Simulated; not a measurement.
# Re¹³⁺ in [Kr] 4d10 4f13.5 5s2 5f0.5: an all-electron calculation

Aim: the levels, the sizes of the orbitals and the parts of the energy of the rhenium ion Re13+.

Program: a radial shooting solver on a logarithmic mesh, Libxc functionals. Level of theory: Dirac Kohn-Sham, XLYP, spin-unpolarised, spherical densities, finite nucleus; open shells fill j = l - 1/2 first. These are calculated values, not measurements, unless marked.

## (1) The atom as given

```
element            : rhenium (Z = 75)
charge             : +13
electrons          : 62
configuration      : [Kr] 4d10 4f13.5 5s2 5f0.5
nuclear rms radius : 5.3698 fm
```

In the logs a row gives level, spin channel, occupation and eigenvalue; Etot, Ekin, Encl (electron-nucleus), Eh (Hartree) and Exc are energies, all in hartree; err is the last residual, it the number of iterations.

## (2) The calculation

Input:

```text
Z 75
configuration [Kr] 4d10 4f13.5 5s2 5f0.5
relativity Dirac
functional xlyp
spin unpolarised
j_filling energy
nucleus finite rms 5.3698 fm
c 137.035999084
```

Run with:

```bash
$ python run_ks.py task.json out
```

All runs below come from this command, one after another.

Output:

```text
1s1/2   1   2.0000       -2638.75003623
2s1/2   1   2.0000        -464.94794842
2p1/2   1   2.0000        -445.44054189
2p3/2   1   4.0000        -392.49314563
3s1/2   1   2.0000        -114.66413226
3p1/2   1   2.0000        -105.92831377
3p3/2   1   4.0000         -94.42191383
3d3/2   1   4.0000         -79.71105808
3d5/2   1   6.0000         -77.21090294
4s1/2   1   2.0000         -31.08323219
4p1/2   1   2.0000         -27.42754129
4p3/2   1   4.0000         -24.72654321
4d3/2   1   4.0000         -18.70385931
4d5/2   1   6.0000         -18.20008744
4f5/2   1   6.0000         -10.55049772
4f7/2   1   7.5000         -10.45016528
5s1/2   1   2.0000         -11.38904617
5f5/2   1   0.5000          -5.27454763
5f7/2   1   0.0000          -5.25497987
Etot -16659.806675274354
Ekin 18836.152182259993
Encl -41092.467435665705
Eh 5922.495010075072
Exc -325.9864319437155
err 1.2615902937972554e-08
it 15
```

Residual by iteration: 5.4e+01, 2.9e+01, 2.9e+00, 1.8e+00, 2.3e-01, 7.1e-02, 4.0e-03, 7.5e-04, 1.4e-04, 6.5e-05, 3.5e-05, 2.7e-07, 2.7e-08, 1.3e-08, 1.3e-08.

## (3) Orbitals and density

Radial moments (bohr):

```csv
level,occupation,energy (eV),<r>,outermost maximum (interpolated),90 % within,nodes
1s1/2,2,-71804,0.01804,0.0112,0.0329,0
2s1/2,2,-12651.9,0.07558,0.0647,0.118,1
2p1/2,2,-12121.1,0.06245,0.0480,0.104,0
2p3/2,4,-10680.3,0.07052,0.0549,0.114,0
3s1/2,2,-3120.2,0.1968,0.182,0.289,2
3p1/2,2,-2882.5,0.1869,0.170,0.281,1
3p3/2,4,-2569.4,0.2018,0.185,0.302,1
3d3/2,4,-2169.0,0.1764,0.144,0.275,0
3d5/2,6,-2101.0,0.1809,0.148,0.280,0
4s1/2,2,-845.82,0.4395,0.413,0.631,3
4p1/2,2,-746.34,0.4436,0.412,0.645,2
4p3/2,4,-672.84,0.4763,0.442,0.691,2
4d3/2,4,-508.96,0.4890,0.437,0.731,1
4d5/2,6,-495.25,0.4997,0.446,0.746,1
5s1/2,2,-309.91,0.9458,0.897,1.33,4
4f5/2,6,-287.09,0.5396,0.410,0.865,0
4f7/2,7.5,-284.36,0.5457,0.414,0.874,0
5f5/2,0.5,-143.53,1.476,1.40,2.14,1
5f7/2,0,-143.00,1.483,1.41,2.15,1
```

The radial density on a logarithmic grid:

```csv
r (bohr),4πr²ρ (e/bohr)
0.000668,4.455
0.00102,8.619
0.00156,16.18
0.00236,28.79
0.00361,48.53
0.00552,74.18
0.00844,98.14
0.0129,106.7
0.0195,97.41
0.0299,99.29
0.0456,130.4
0.0697,128.0
0.107,107.4
0.163,125.4
0.247,74.85
0.377,76.24
0.576,51.99
0.881,13.41
1.35,2.024
2.04,0.2152
```

Radial Coulomb (F) and exchange (G) integrals, eV:

```csv
integral,shells,value
F0,"5f5/2, 5f5/2",16.539
F2,"5f5/2, 5f5/2",8.634
F4,"5f5/2, 5f5/2",5.889
F6,"5f5/2, 5f5/2",4.431
F0,"5f5/2, 4f7/2",21.510
F2,"5f5/2, 4f7/2",5.487
F4,"5f5/2, 4f7/2",2.662
F6,"5f5/2, 4f7/2",1.720
G0,"5f5/2, 4f7/2",1.913
G2,"5f5/2, 4f7/2",2.308
```

X-ray form factor f at sin θ/λ (1/Å): 0.05: 61.75, 0.15: 59.85, 0.25: 56.45, 0.4: 49.75, 0.6: 40.29, 1: 26.05, 1.5: 17.74.

## (4) What came out

```
                        quantity                   value
                    total energy     -16659.8067 hartree
exchange-correlation share of it                  1.96 %
                            −T/E                  1.1306
          highest occupied level       5f5/2, -143.53 eV
    most extended occupied level  5f5/2, <r> = 1.48 bohr
 radius at density 0.001 e/bohr³               2.41 bohr
    maxima of the radial density                       4
```

What this shows: The radial density shows 4 maxima for 5 occupied principal shells; where shells overlap, one shows as a shoulder or not at all. Relativity lifts −T/E to 1.131. This is not the tabulated ground configuration, so its levels and sizes aren't those of the ground state, and no measured value stands beside it.

The run behind this needed 0.14 s of wall time on one thread (processor not recorded).
